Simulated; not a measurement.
# InH3: a trial structure relaxed, part 3 of 3

Aim: relax InH3 from this start, TmCd3 type (Cmcm, No. 63), and see where it ends.

DFT PBE, scalar-relativistic, plane waves, PAW. Earlier steps stand in the parts before.

### Step 5. Second relaxation (candidate A)

input.yaml

```yaml
crystal:
  lattice:
    - [5.4212317493, -3.5908996153, 0.0]
    - [5.4212317493, 3.5908996153, 0.0]
    - [0.0, 0.0, 4.4509447224]
  atoms:
    - { symbol: In, position: [0.8304845995, 0.1695154005, 0.25] }
    - { symbol: In, position: [0.1695154005, 0.8304845995, 0.75] }
    - { symbol: H, position: [0.0956548434, 0.9043451566, 0.25] }
    - { symbol: H, position: [0.9043451566, 0.0956548434, 0.75] }
    - { symbol: H, position: [0.8952970829, 0.4007718708, 0.25] }
    - { symbol: H, position: [0.1047029171, 0.5992281292, 0.75] }
    - { symbol: H, position: [0.4007718708, 0.8952970829, 0.75] }
    - { symbol: H, position: [0.5992281292, 0.1047029171, 0.25] }
basis:
  ecutwfc: 420
kpoints:
  mp_grid: { grid: [4, 4, 6] }
hamiltonian:
  xc: pbe
scf:
  occupations: { method: gaussian, width: 0.02 }
output:
  forces: true
  stress: true
  eigenvalues: true
  write_density: true
  write_potential: true
  elf: true
  volumetric_format: npy
relax:
  adjacent_minimum: "off"
  f_tol: 0.01
  max_steps: 80
  cell: { stress_tol: 0.05 }
```

On the command line:

```bash
> dft run input.yaml --threads 1 --pin off --max-ram 2560MiB --backend cpu --events-out ev --progress --plain --runs-dir out
```

Output:

```text
Warning: RAYON_NUM_THREADS=1 ignored (pool sized by the plan → 1); use --threads N
Engine: dft, aarch64-unknown-linux-gnu
Pseudopotentials: kind: paw
Pseudopotential: In, paw, valence charge 13, recommended cutoff 420 eV (normal), In.paw
Pseudopotential: H, paw, valence charge 1, recommended cutoff 420 eV (normal), H.paw
Functional definition: PBE
  parameter kappa = 0.804
  parameter beta = 0.06672455060314922
  exchange = pbe_x(kappa = kappa, mu = beta*pi^2/3)
  correlation = pbe_c(beta = beta)
Crystal: 8 atoms, lattice volume = 173.294 Å³
Basis set: ecut = 420 eV, 3369 PW (Γ), exchange–correlation on 90×90×60 points (8 copies of the dense FFT grid, shifted against one another)
Bands: 24, of which v1, the nominal top of the filled ones, is band 16 counted from 1 (15 counted from 0)
Symmetry: 8 space group operations
Space group: Cmcm (ITA 63), of the structure as read, at distance tolerance 5.6e-5 Å
k-points: 28 of 96
Non-local potential: In, projectors of the file, l = 0: 2, l = 1: 2, l = 2: 2, l = 3: 2
Non-local potential: H, projectors of the file, l = 0: 2, l = 1: 1
PAW form: soft (Blöchl's): semilocal exchange-correlation on the pseudo side does not see the compensation charge
PAW one-centre angular grid: In, 590 points (default); XC on 64 Gauss nodes
PAW one-centre angular grid: H, 110 points (default); XC on 64 Gauss nodes
Initial density: superposition of atomic densities (neutral atoms: chi_scale 0, normalization atom), corrected by the library's trained network
Initial wavefunctions: pseudopotential atomic-orbital guess
Functional: x = pbe(κ = 0.804, μ = 0.2195149727645171), c = pbe(β = 0.06672455060314922)
SCF iter   1: F=—  HF=-11288.286421 eV  |F-HF|=—  |Δ(HF+E_count)|=         —  Δρ=2.40e-3  dr2=1.89e-2  ethr=1.77e-3  ⟨swp⟩=6.5  Hψ=3690  notcnv=0  defer=1
preconditioner: auto → Resta (q_TF=auto, 2.059 Å⁻¹)  ε∞=2.1  [insulator: Δε(μ)=3.343 eV  Ē_g=15.099 eV  σ=0.020 eV  W_gap=1.00  n_scr=26 (ndim 8)  ℏωp=16.0 eV  f_vac=0.317  D(μ)=0.00/eV (n_scr^D=0)  ε∞_Penn≈2.1]
SCF iter   2: F=—  HF=-11288.283661 eV  |F-HF|=—  |Δ(HF+E_count)|=   2.76e-3  Δρ=9.53e-4  dr2=2.79e-3  ethr=5.90e-5  ⟨swp⟩=3.5  Hψ=1381  notcnv=0  defer=68
SCF iter   3: F=—  HF=-11288.284669 eV  |F-HF|=—  |Δ(HF+E_count)|=   1.01e-3  Δρ=3.30e-4  dr2=2.70e-4  ethr=8.72e-6  ⟨swp⟩=2.0  Hψ=887  notcnv=0  defer=68
SCF iter   4: F=—  HF=-11288.284952 eV  |F-HF|=—  |Δ(HF+E_count)|=   2.83e-4  Δρ=6.90e-5  dr2=1.57e-5  ethr=8.44e-7  ⟨swp⟩=2.0  Hψ=919  notcnv=0  defer=68
SCF iter   5: F=—  HF=-11288.284972 eV  |F-HF|=—  |Δ(HF+E_count)|=   1.97e-5  Δρ=1.93e-5  dr2=7.65e-7  ethr=4.91e-8  ⟨swp⟩=2.4  Hψ=1022  notcnv=0  defer=68
SCF iter   6: F=-11288.284973 eV  HF=-11288.284973 eV  |F-HF|=9.85e-9  |Δ(HF+E_count)|=   1.14e-6  Δρ=4.69e-6  dr2=3.41e-8  ethr=3.13e-10  ⟨swp⟩=14.2  Hψ=5255  notcnv=0
SCF 1 converged in 6 iterations: F = -11288.284973 eV  dr2 = 3.41e-8
relax step   1: F+E_penalty+E_count = -11288.28497306 eV  Δ(F+E_penalty+E_count) = +0.000e0 eV  max|allowed force component| = 1.499e-3 eV/Å  Δτ_max = 0.0000 Å  P = +0.027 GPa  Ω = 173.294 Å³  (6 SCF iters, dr2 threshold 1.00e-7 eV, accepted)
Initial density: handed on by an earlier stage of this run
Initial wavefunctions: pseudopotential atomic-orbital guess (no wavefunctions were taken with the density)
iter 1 solved again at ethr=1.07e-7 eV; its pass at ethr=3.10e-3 eV (dr2=3.43e-5 eV) is discarded
SCF iter   1: F=—  HF=-11288.284970 eV  |F-HF|=—  |Δ(HF+E_count)|=         —  Δρ=4.65e-6  dr2=3.33e-8  ethr=1.07e-7  ⟨swp⟩=3.3  Hψ=5526  notcnv=0
preconditioner: auto → Resta (q_TF=auto, 2.059 Å⁻¹)  ε∞=2.1  [insulator: Δε(μ)=3.347 eV  Ē_g=15.145 eV  σ=0.020 eV  W_gap=1.00  n_scr=26 (ndim 8)  ℏωp=16.0 eV  f_vac=0.321  D(μ)=0.00/eV (n_scr^D=0)  ε∞_Penn≈2.1]
SCF iter   2: F=—  HF=-11288.284973 eV  |F-HF|=—  |Δ(HF+E_count)|=   3.47e-6  Δρ=1.75e-6  dr2=5.66e-9  ethr=1.04e-10  ⟨swp⟩=2.5  Hψ=1160  notcnv=0
SCF iter   3: F=—  HF=-11288.284973 eV  |F-HF|=—  |Δ(HF+E_count)|=   1.16e-8  Δρ=6.35e-7  dr2=9.83e-10  ethr=1.77e-11  ⟨swp⟩=2.0  Hψ=822  notcnv=0
SCF iter   4: F=-11288.284973 eV  HF=-11288.284973 eV  |F-HF|=1.27e-11  |Δ(HF+E_count)|=   2.98e-9  Δρ=5.58e-8  dr2=1.46e-11  ethr=1.00e-12  ⟨swp⟩=5.0  Hψ=3052  notcnv=0
SCF 2 converged in 4 iterations: F = -11288.284973 eV  dr2 = 1.46e-11
relax step   2: F+E_penalty+E_count = -11288.28497308 eV  Δ(F+E_penalty+E_count) = -1.521e-8 eV  max|allowed force component| = 1.523e-3 eV/Å  Δτ_max = 0.0000 Å  P = +0.027 GPa  Ω = 173.294 Å³  stress off target by 4.08e-2 GPa  SCF on the basis re-selected at this cell (its energy is not comparable with the rows above)  (4 SCF iters)
basis re-selected at this cell: Δ(F+E_penalty+E_count) = -1.521e-8 eV, ΔP = +0.000 GPa vs the last step (what re-selecting the basis moved, of the pressure what is left beyond the Pulay correction that the steps carried, after the strain that the cell walked since its last selection, with what the two solves' SCF thresholds leave and, on support functions, any second-order correction that the steps lacked; it is no measure of the basis error at this ecutwfc). This SCF's stress stands 4.08e-2 GPa from its target on what of the cell is left free (relax.cell.stress_tol is 5.00e-2 GPa) and its largest allowed force component is 1.52e-3 eV/Å (relax.f_tol is 1.00e-2 eV/Å): within both
SCF converged after 4 iterations
Free energy (F): -11288.284973 eV
Harris-Foulkes:  -11288.284973 eV  (|F-HF|=1.27e-11)
Internal energy: -11288.284973 eV  (E = F + TS)
E sigma→0 (E₀):  -11288.284973 eV
Fermi energy:    0.478872 eV
--- Per-component energies (eV) ---
  E_band       = -323.973006
  E_kinetic    = 561.887198
  E_local      = -4029.986401  (includes V_loc(G=0)·N_el)
  E_nonlocal   = 742.212398
  E_hartree    = 1638.090616
  E_xc         = -481.275290
  E_vxc        = -263.756908  (∫ρ·V_xc dr)
  E_paw        = -8312.777230  (= ΣΔE_a)
  E_vpaw       = -610.503757  (= ΣTr[D̂ρ^β])
  E_aug_tail   = -0.006803  (compensation charges beyond the density's cutoff)
  E_ewald      = -1406.429462
  E_smearing   = -0.000000  (= −TS)
  E_closure    = 0.000000  (closes the sum)
  Σ components = -11288.284973   (vs F -11288.284973, Δ=0.00e0)
--- Forces (eV/Å), atoms counted from 1 ---
  atom   1  In     0.00000000    -0.00130895     0.00000000
  atom   2  In     0.00000000     0.00130895     0.00000000
  atom   3  H      0.00000000     0.00111813     0.00000000
  atom   4  H      0.00000000    -0.00111813     0.00000000
  atom   5  H     -0.00152291    -0.00011036     0.00000000
  atom   6  H      0.00152291     0.00011036     0.00000000
  atom   7  H     -0.00152291     0.00011036     0.00000000
  atom   8  H      0.00152291    -0.00011036     0.00000000
  max |Σ_I F_I| component: 2.17e-19 eV/Å
--- Stress (GPa, compression-positive) ---
        0.026737       0.000000       0.000000
        0.000000       0.040761       0.000000
        0.000000       0.000000       0.012558
  P = ⅓ Tr σ = 0.0267 GPa (0.267 kbar)
--- Band table (eV; the first three rows and the last of 28) ---
  k-point 0: bands = ["-14.1859", "-14.1433", "-14.0933", "-13.9725", "-13.9327", "-13.9158", "-13.8755", "-13.8724", "-13.8254", "-13.8244", "-7.8806", "-4.7297", "-2.5683", "-2.4955", "-2.3656", "-1.2181", "2.1522", "3.3093", "4.3516", "4.4577", "5.2267", "5.3583", "7.3209", "7.6574"]
  k-point 1: bands = ["-14.1625", "-14.1350", "-14.0933", "-13.9641", "-13.9316", "-13.9297", "-13.8928", "-13.8572", "-13.8365", "-13.8265", "-7.6727", "-4.7011", "-2.5239", "-2.4571", "-2.4029", "-2.2089", "3.3738", "3.4300", "3.6336", "4.1143", "4.4893", "7.0497", "7.1430", "7.2744"]
  k-point 2: bands = ["-14.1170", "-14.1046", "-14.0936", "-13.9715", "-13.9393", "-13.9282", "-13.9097", "-13.8646", "-13.8452", "-13.8314", "-7.0551", "-5.0187", "-3.1892", "-2.6117", "-2.4263", "-2.3831", "2.6047", "3.2691", "4.0470", "4.8532", "5.1668", "6.1934", "6.2993", "6.8965"]
  k-point 27: bands = ["-14.1012", "-14.1012", "-14.0335", "-14.0335", "-13.9205", "-13.9205", "-13.9027", "-13.9027", "-13.8381", "-13.8381", "-6.0018", "-6.0018", "-3.1330", "-3.1330", "-2.5533", "-2.5533", "3.0347", "3.0347", "4.6389", "4.6389", "5.9110", "5.9110", "7.3269", "7.3269"]
--- Relaxed structure (1 steps of the walk, 1 accepted, 1 SCFs on fresh bases) ---
  F+E_penalty+E_count = -11288.28497308 eV   max|allowed force component| = 1.523e-3 eV/Å   (the final SCF, on the basis selected at the relaxed cell)
  cell:  # Å, volume = 173.2940 Å³
    - [5.4212317493, -3.5908996153, 0.0]
    - [5.4212317493, 3.5908996153, 0.0]
    - [0.0, 0.0, 4.4509447224]
  atoms:
    - { symbol: In, position: [0.8304845995000001, 0.16951540049999997, 0.25] }
    - { symbol: In, position: [0.16951540049999997, 0.8304845995000001, 0.7500000000000001] }
    - { symbol: H, position: [0.09565484340000008, 0.9043451566000001, 0.25] }
    - { symbol: H, position: [0.9043451566000001, 0.09565484340000008, 0.7500000000000001] }
    - { symbol: H, position: [0.8952970829000001, 0.4007718708, 0.25] }
    - { symbol: H, position: [0.10470291710000007, 0.5992281292000001, 0.7500000000000001] }
    - { symbol: H, position: [0.4007718708, 0.8952970829000001, 0.7500000000000001] }
    - { symbol: H, position: [0.5992281292000001, 0.10470291710000007, 0.25] }
```

It took 29 s on 1 thread of Arm Neoverse N1, shared host; peak memory 0.42 GiB.

The steps of the relaxation:

| step | E - E(step 1) (eV/cell) | largest force component (eV/Å) | pressure (GPa) | volume (Å³) |
| --- | --- | --- | --- | --- |
| 1 | 0.0000 | 0.0015 | 0.03 | 173.29 |
| 2 | 0.0000 | 0.0015 | 0.03 | 173.29 |

Step 1 is the start. Step 2 repeats the geometry before it on a plane-wave basis chosen anew for that cell, so its energy need not be comparable with the rows above.

Lengths and angles in the start's conventional setting:

|  | before | after | change |
| --- | --- | --- | --- |
| a (Å) | 10.842 | 10.842 | 0.0 % |
| b (Å) | 7.182 | 7.182 | 0.0 % |
| c (Å) | 4.451 | 4.451 | 0.0 % |
| volume (Å³/atom) | 21.66 | 21.66 | 0.0 % |
| shortest distance (Å) | 1.713 | 1.713 | 0.0 % |
| space group (0.01 Å) | Cmcm | Cmcm | same |

The run keeps the 8 symmetry operations of the start, so it could not have lowered the symmetry.

The maps below are laid out on this run's own conventional cell (a, b, c = 10.842, 7.182, 4.451 Å).

Density in a lattice plane of the grid's cell (edges 10.84 and 7.18 Å, at 0.250 of the third edge), which holds In and H.

Ten even steps from ' ' (0.00 e/Å³) to '@' (10.57 e/Å³):
```
..                                              
                                                
                        ..                      
                      --##--                    
                      ==@@==                    
                      ..::..                    
                                                
                        ..                      
                                                
..                                              
##--                                          --
@@==                                          ==
::..                                          ..
                                                
```
Columns run along the first of these edges and rows up along the second, over one cell in 24 and 14 even steps from the bottom left corner. Atoms in the plane (fractional): In at (0.00, 0.17), In at (0.50, 0.67), H at (0.00, 0.90), H at (0.50, 0.40), H at (0.15, 0.25), H at (0.65, 0.75), H at (0.35, 0.75), H at (0.85, 0.25).

ELF in the same plane.

Ten even steps from '0' (0.00) to '9' (1.00):
```
998200048852225884000289
997100299973237999200179
872000699962226999600027
110000799930003999700001
000000499720002799400000
000000044322122344000000
000000000134443100000000
225884000289998200048852
237999200179997100299973
226999600027872000699962
003999700001110000799930
002799400000000000499720
122344000000000000044322
443100000000000000000134
```
Columns run along the first of these edges and rows up along the second, over one cell in 24 and 14 even steps from the bottom left corner. Atoms in the plane (fractional): In at (0.00, 0.17), In at (0.50, 0.67), H at (0.00, 0.90), H at (0.50, 0.40), H at (0.15, 0.25), H at (0.65, 0.75), H at (0.35, 0.75), H at (0.85, 0.25).

Both are smooth fields of the valence electrons: close to the nuclei they are not physical.

Maxima of ELF outside the ion cores: 1.00 at H.

### Step 6. The same system, input altered

input.yaml

```yaml
crystal:
  lattice:
    - [5.4212317493, -3.5908996153, 0.0]
    - [5.4212317493, 3.5908996153, 0.0]
    - [0.0, 0.0, 4.4509447224]
  atoms:
    - { symbol: In, position: [0.8304845995, 0.1695154005, 0.25], spin: 1.0 }
    - { symbol: In, position: [0.1695154005, 0.8304845995, 0.75], spin: 1.0 }
    - { symbol: H, position: [0.0956548434, 0.9043451566, 0.25], spin: 1.0 }
    - { symbol: H, position: [0.9043451566, 0.0956548434, 0.75], spin: 1.0 }
    - { symbol: H, position: [0.8952970829, 0.4007718708, 0.25], spin: 3.0 }
    - { symbol: H, position: [0.1047029171, 0.5992281292, 0.75], spin: 2.0 }
    - { symbol: H, position: [0.4007718708, 0.8952970829, 0.75], spin: 2.0 }
    - { symbol: H, position: [0.5992281292, 0.1047029171, 0.25], spin: 3.0 }
basis:
  ecutwfc: 420
kpoints:
  mp_grid: { grid: [4, 4, 6] }
hamiltonian:
  xc: pbe
scf:
  occupations: { method: gaussian, width: 0.02 }
output:
  forces: true
  eigenvalues: true
  stress: true
magnetization:
  spin_polarized: true
```

On the command line:

```bash
> dft run input.yaml --threads 1 --pin off --max-ram 2560MiB --backend cpu --events-out ev --progress --plain --runs-dir out
```

Output:

```text
Warning: RAYON_NUM_THREADS=1 ignored (pool sized by the plan → 1); use --threads N
Engine: dft, aarch64-unknown-linux-gnu
Pseudopotentials: kind: paw
Pseudopotential: In, paw, valence charge 13, recommended cutoff 420 eV (normal), In.paw
Pseudopotential: H, paw, valence charge 1, recommended cutoff 420 eV (normal), H.paw
Functional definition: PBE
  parameter kappa = 0.804
  parameter beta = 0.06672455060314922
  exchange = pbe_x(kappa = kappa, mu = beta*pi^2/3)
  correlation = pbe_c(beta = beta)
Crystal: 8 atoms, lattice volume = 173.294 Å³
Basis set: ecut = 420 eV, 3369 PW (Γ), exchange–correlation on 90×90×60 points (8 copies of the dense FFT grid, shifted against one another)
Bands: 31, of which v1, the nominal top of the filled ones, is band 16 counted from 1 (15 counted from 0)
Symmetry: 4 space group operations
Space group: Amm2 (ITA 38), of the structure as read, at distance tolerance 5.6e-5 Å
Magnetic group: BNS 38.187 (UNI 285), of the structure as read, at distance tolerance 5.6e-5 Å
k-points: 28 of 96 (time reversal used)
Non-local potential: In, projectors of the file, l = 0: 2, l = 1: 2, l = 2: 2, l = 3: 2
Non-local potential: H, projectors of the file, l = 0: 2, l = 1: 1
PAW form: soft (Blöchl's): semilocal exchange-correlation on the pseudo side does not see the compensation charge
PAW one-centre angular grid: In, 590 points (default); XC on 64 Gauss nodes
PAW one-centre angular grid: H, 110 points (default); XC on 64 Gauss nodes
Initial density: superposition of atomic densities (chi_scale 0.1, normalization cell)
Starting moments: Σ|m| = 14 μB on 8 of 8 sites
Initial wavefunctions: pseudopotential atomic-orbital guess
Functional: x = pbe(κ = 0.804, μ = 0.2195149727645171), c = pbe(β = 0.06672455060314922)
SCF iter   1: F=—  HF=-11282.837217 eV  |F-HF|=—  |Δ(HF+E_count)|=         —  Δρ=5.66e-2 (↑4.00e-2 ↓5.66e-2)  dr2=3.26e0  dr2_m=3.07e0  M=0.000 μB ∫|m|=1.830 μB  β_m=0.30  ethr=3.10e-3  ⟨swp⟩=8.6  Hψ=9503  notcnv=0
preconditioner: auto → Resta (q_TF=auto, 2.059 Å⁻¹)  ε∞=1.9  [insulator: Δε(μ)=1.049 eV  Ē_g=16.943 eV  σ=0.020 eV  W_gap=1.00  n_scr=26 (ndim 8)  ℏωp=16.0 eV  f_vac=0.148  D(μ)=0.00/eV (n_scr^D=0)  ε∞_Penn≈1.9]
spin=Collinear: Resta preconditioning applied to the charge; magnetization (m = ρ↑ − ρ↓) channel mixes plain (no charge-response kernel on spin).
SCF iter   2: F=—  HF=-11286.205775 eV  |F-HF|=—  |Δ(HF+E_count)|=    3.37e0  Δρ=4.51e-2 (↑2.73e-2 ↓4.51e-2)  dr2=2.04e0  dr2_m=1.74e0  M=0.000 μB ∫|m|=1.153 μB  β_m=0.30  ethr=3.10e-3  ⟨swp⟩=2.5  Hψ=3037  notcnv=0  defer=320
SCF iter   3: F=—  HF=-11287.353399 eV  |F-HF|=—  |Δ(HF+E_count)|=    1.15e0  Δρ=3.01e-2 (↑3.01e-2 ↓2.26e-2)  dr2=5.14e-1  dr2_m=1.00e0  M=0.000 μB ∫|m|=0.761 μB  β_m=0.30  ethr=3.10e-3  ⟨swp⟩=3.2  Hψ=3284  notcnv=0  defer=320
SCF iter   4: F=—  HF=-11287.663389 eV  |F-HF|=—  |Δ(HF+E_count)|=   3.10e-1  Δρ=1.83e-2 (↑1.74e-2 ↓1.83e-2)  dr2=2.71e-2  dr2_m=5.00e-1  M=0.000 μB ∫|m|=0.602 μB  β_m=0.30  ethr=1.61e-3  ⟨swp⟩=2.9  Hψ=3256  notcnv=0  defer=312
SCF iter   5: F=—  HF=-11287.944993 eV  |F-HF|=—  |Δ(HF+E_count)|=   2.82e-1  Δρ=1.34e-2 (↑1.34e-2 ↓1.27e-2)  dr2=2.88e-3  dr2_m=2.70e-1  M=0.000 μB ∫|m|=0.474 μB  β_m=0.30  ethr=8.47e-5  ⟨swp⟩=2.9  Hψ=3129  notcnv=0  defer=312
SCF iter   6: F=—  HF=-11288.095532 eV  |F-HF|=—  |Δ(HF+E_count)|=   1.51e-1  Δρ=9.65e-3 (↑9.60e-3 ↓9.65e-3)  dr2=1.13e-3  dr2_m=1.47e-1  M=0.000 μB ∫|m|=0.375 μB  β_m=0.30  ethr=9.01e-6  ⟨swp⟩=3.0  Hψ=2926  notcnv=0  defer=312
SCF iter   7: F=—  HF=-11288.177876 eV  |F-HF|=—  |Δ(HF+E_count)|=   8.23e-2  Δρ=7.35e-3 (↑6.94e-3 ↓7.35e-3)  dr2=5.32e-4  dr2_m=8.10e-2  M=0.000 μB ∫|m|=0.297 μB  β_m=0.30  ethr=3.52e-6  ⟨swp⟩=3.6  Hψ=3037  notcnv=0  defer=312
SCF iter   8: F=—  HF=-11288.222826 eV  |F-HF|=—  |Δ(HF+E_count)|=   4.50e-2  Δρ=5.43e-3 (↑5.27e-3 ↓5.43e-3)  dr2=1.02e-4  dr2_m=4.55e-2  M=0.000 μB ∫|m|=0.237 μB  β_m=0.30  ethr=1.66e-6  ⟨swp⟩=3.5  Hψ=3100  notcnv=0  defer=312
Mixer restart at iter 8: flushing history
spin-set hold released at iteration 8 (site moments contracting): the magnetisation degrees of freedom join the quasi-Newton model from the next iteration; the mixer history was flushed
SCF iter   9: F=—  HF=-11288.248376 eV  |F-HF|=—  |Δ(HF+E_count)|=   2.55e-2  Δρ=4.10e-3 (↑3.96e-3 ↓4.10e-3)  dr2=6.68e-5  dr2_m=2.58e-2  M=0.000 μB ∫|m|=0.189 μB  β_m=0.65  ethr=3.18e-7  ⟨swp⟩=3.0  Hψ=3123  notcnv=0  defer=312
SCF iter  10: F=—  HF=-11288.284393 eV  |F-HF|=—  |Δ(HF+E_count)|=   3.60e-2  Δρ=4.01e-4 (↑4.01e-4 ↓3.49e-4)  dr2=5.72e-6  dr2_m=2.23e-4  M=0.000 μB ∫|m|=0.027 μB  β_m=0.82  ethr=2.09e-7  ⟨swp⟩=4.8  Hψ=4778  notcnv=0  defer=312
SCF iter  11: F=—  HF=-11288.284949 eV  |F-HF|=—  |Δ(HF+E_count)|=   5.56e-4  Δρ=8.38e-5 (↑5.49e-5 ↓8.38e-5)  dr2=2.47e-6  dr2_m=7.50e-6  M=0.000 μB ∫|m|=0.005 μB  β_m=0.90  ethr=1.79e-8  ⟨swp⟩=3.1  Hψ=3112  notcnv=0  defer=309
SCF iter  12: F=—  HF=-11288.284973 eV  |F-HF|=—  |Δ(HF+E_count)|=   2.41e-5  Δρ=1.12e-5 (↑1.12e-5 ↓1.09e-5)  dr2=5.89e-7  dr2_m=8.99e-8  M=0.000 μB ∫|m|=0.001 μB  β_m=0.84  ethr=7.72e-9  ⟨swp⟩=3.0  Hψ=2483  notcnv=0  defer=309
SCF iter  13: F=—  HF=-11288.284973 eV  |F-HF|=—  |Δ(HF+E_count)|=   4.40e-9  Δρ=4.31e-6 (↑4.31e-6 ↓2.06e-6)  dr2=3.12e-8  dr2_m=1.09e-8  M=0.000 μB ∫|m|=0.000 μB  β_m=0.82  ethr=3.13e-10  ⟨swp⟩=11.0  Hψ=10149  notcnv=0
SCF iter  14: F=—  HF=-11288.284973 eV  |F-HF|=—  |Δ(HF+E_count)|=   7.28e-9  Δρ=1.06e-6 (↑5.78e-7 ↓1.06e-6)  dr2=8.89e-10  dr2_m=8.76e-10  M=0.000 μB ∫|m|=0.000 μB  β_m=0.82  ethr=9.74e-11  ⟨swp⟩=4.4  Hψ=4771  notcnv=0
Error: SIGTERM received: cancelled by the caller after 14 completed SCF iterations
```

Wall time 77 s (1 thread of Arm Neoverse N1, shared host).

### Step 7. Reading the log

The job was cancelled at its limit on wall time, after 14 SCF iterations. What it printed up to there is unfinished.

The size of the job: 8 atoms, 31 bands, 14 SCF cycles over all loops.

Fix: allow more time or more cores.

### Step 8. Ranking

This closing draws on all 3 parts.

Formation energies count from the elements, computed with the same settings in runs not shown here.

Rows marked E are candidates relaxed earlier by the same steps.

| candidate | start | space group at the end | atoms | volume (Å³/atom) | energy above the lowest (meV/atom) | gap on the mesh (eV) | formation energy (eV/atom) |
| --- | --- | --- | --- | --- | --- | --- | --- |
| A | TmCd3 type (Cmcm, No. 63) | Cmcm | 8 | 21.66 | 0.0 | 3.35 | +0.330 |
| E1 | K3N type (P6_3/mcm, No. 193) | P6_3/mcm | 8 | 13.52 | 333.6 | 0.00 | +0.663 |

What this shows: The lowest is A, in Cmcm; E1 follows 334 meV/atom higher. The ranking holds among these candidates alone. The lowest formation energy here, +0.33 eV/atom, is positive, so the elements lie lower than the structures tried; another structure of the compound can lie lower.

The gaps are Kohn-Sham values of a semilocal functional, not quasiparticle or optical gaps. Such gaps usually fall short of the measured ones.
